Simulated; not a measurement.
# ZrSe2F: the cost of one run

Program: an electronic-structure code. Level of theory: DFT PBE+D3(BJ), scalar-relativistic, plane waves, PAW. These are calculated values, not measurements.

5 further runs of the same task are left out: 1 that didn't finish, 4 set aside as unsound or not needed.

## (1) Starting point

Symmetry: P-6m2, No. 187, hexagonal system. Conventional cell: a = 3.664 Å, b = 3.664 Å, c = 32.000 Å, α = 90.00°, β = 90.00°, γ = 120.00°. Zr (site symmetry -6m2) has 6 Se at 2.71 Å as nearest neighbours. Se (site symmetry 3m) is surrounded by 3 Zr at 2.71 Å.

Structure file:

```
CELL_PARAMETERS angstrom
3.66431 0.00000 0.00000
-1.83216 3.17339 0.00000
0.00000 0.00000 32.00000
ATOMIC_POSITIONS crystal
Zr 0.00000 0.00000 0.50000
Se 0.33333 0.66667 0.55290
Se 0.33333 0.66667 0.44710
```

This sheet was relaxed beforehand with the same method; its gap on the mesh is 0.82 eV.

## (4) The grid

Atoms count from 1 in the order of the input.

F is moved over the surface cell; relaxed at each place: the height of the adsorbate's atoms; substrate rigid; the origin of the map has the adsorbate above Se2.

- position of F4 along the first surface vector, from above Se2: 6 values from 0.000 to 0.833, periodic
- position of F4 along the second surface vector, from above Se2: 6 values from 0.000 to 0.833, periodic

Relaxed at each point: the height of the adsorbate's atoms; substrate rigid. Points are written as (first, second).

The two vectors of the plane (Å): (3.664, 0.000, 0.000); (-1.832, 3.173, 0.000).

(The set-up runs are not shown.)

## (5) Grid point (0/6, 2/6) of the map's two axes

input.yaml reads:

```yaml
crystal:
  lattice:
    - [3.6643111555, 0.0, 0.0]
    - [-1.8321555777, 3.1733865481, 0.0]
    - [0.0, 0.0, 18.8858893648]
  atoms:
    - { symbol: Zr, position: [0.0, 0.0, 0.3014390571] }
    - { symbol: Se, position: [0.3333333333, 0.6666666667, 0.3910797751] }
    - { symbol: Se, position: [0.3333333333, 0.6666666667, 0.2117983391] }
    - { symbol: F, position: [0.3333333333, 1.0, 0.460879262], spin: 1.0 }
basis:
  ecutwfc: 420
kpoints:
  mp_grid: { grid: [9, 9, 1] }
hamiltonian:
  xc: pbe
  pseudopotentials: { kind: paw, paw: { folder: soft_1 } }
  dispersion: d3bj
scf:
  occupations: { method: gaussian, width: 0.05 }
output:
  forces: true
  eigenvalues: true
  populations: true
magnetization:
  spin_polarized: true
relax:
  adjacent_minimum: "off"
  f_tol: 0.025
  max_steps: 16
  constraints: [{ sites: [0, 1, 2] }, { sites: [3], fix: xy }]
efield:
  axis: 3
  dipole_correction: true
  ramp_width: 0.04
```

Command:

```bash
> dft run input.yaml --threads 1 --pin off --max-ram 3072MiB --backend cpu --events-out ev --progress --plain --runs-dir out
```

**Question.** How long does this run take on 1 thread of Arm Neoverse V1, shared host, and how much memory does it need?

About 4.9 min, with a peak of 0.73 GiB.
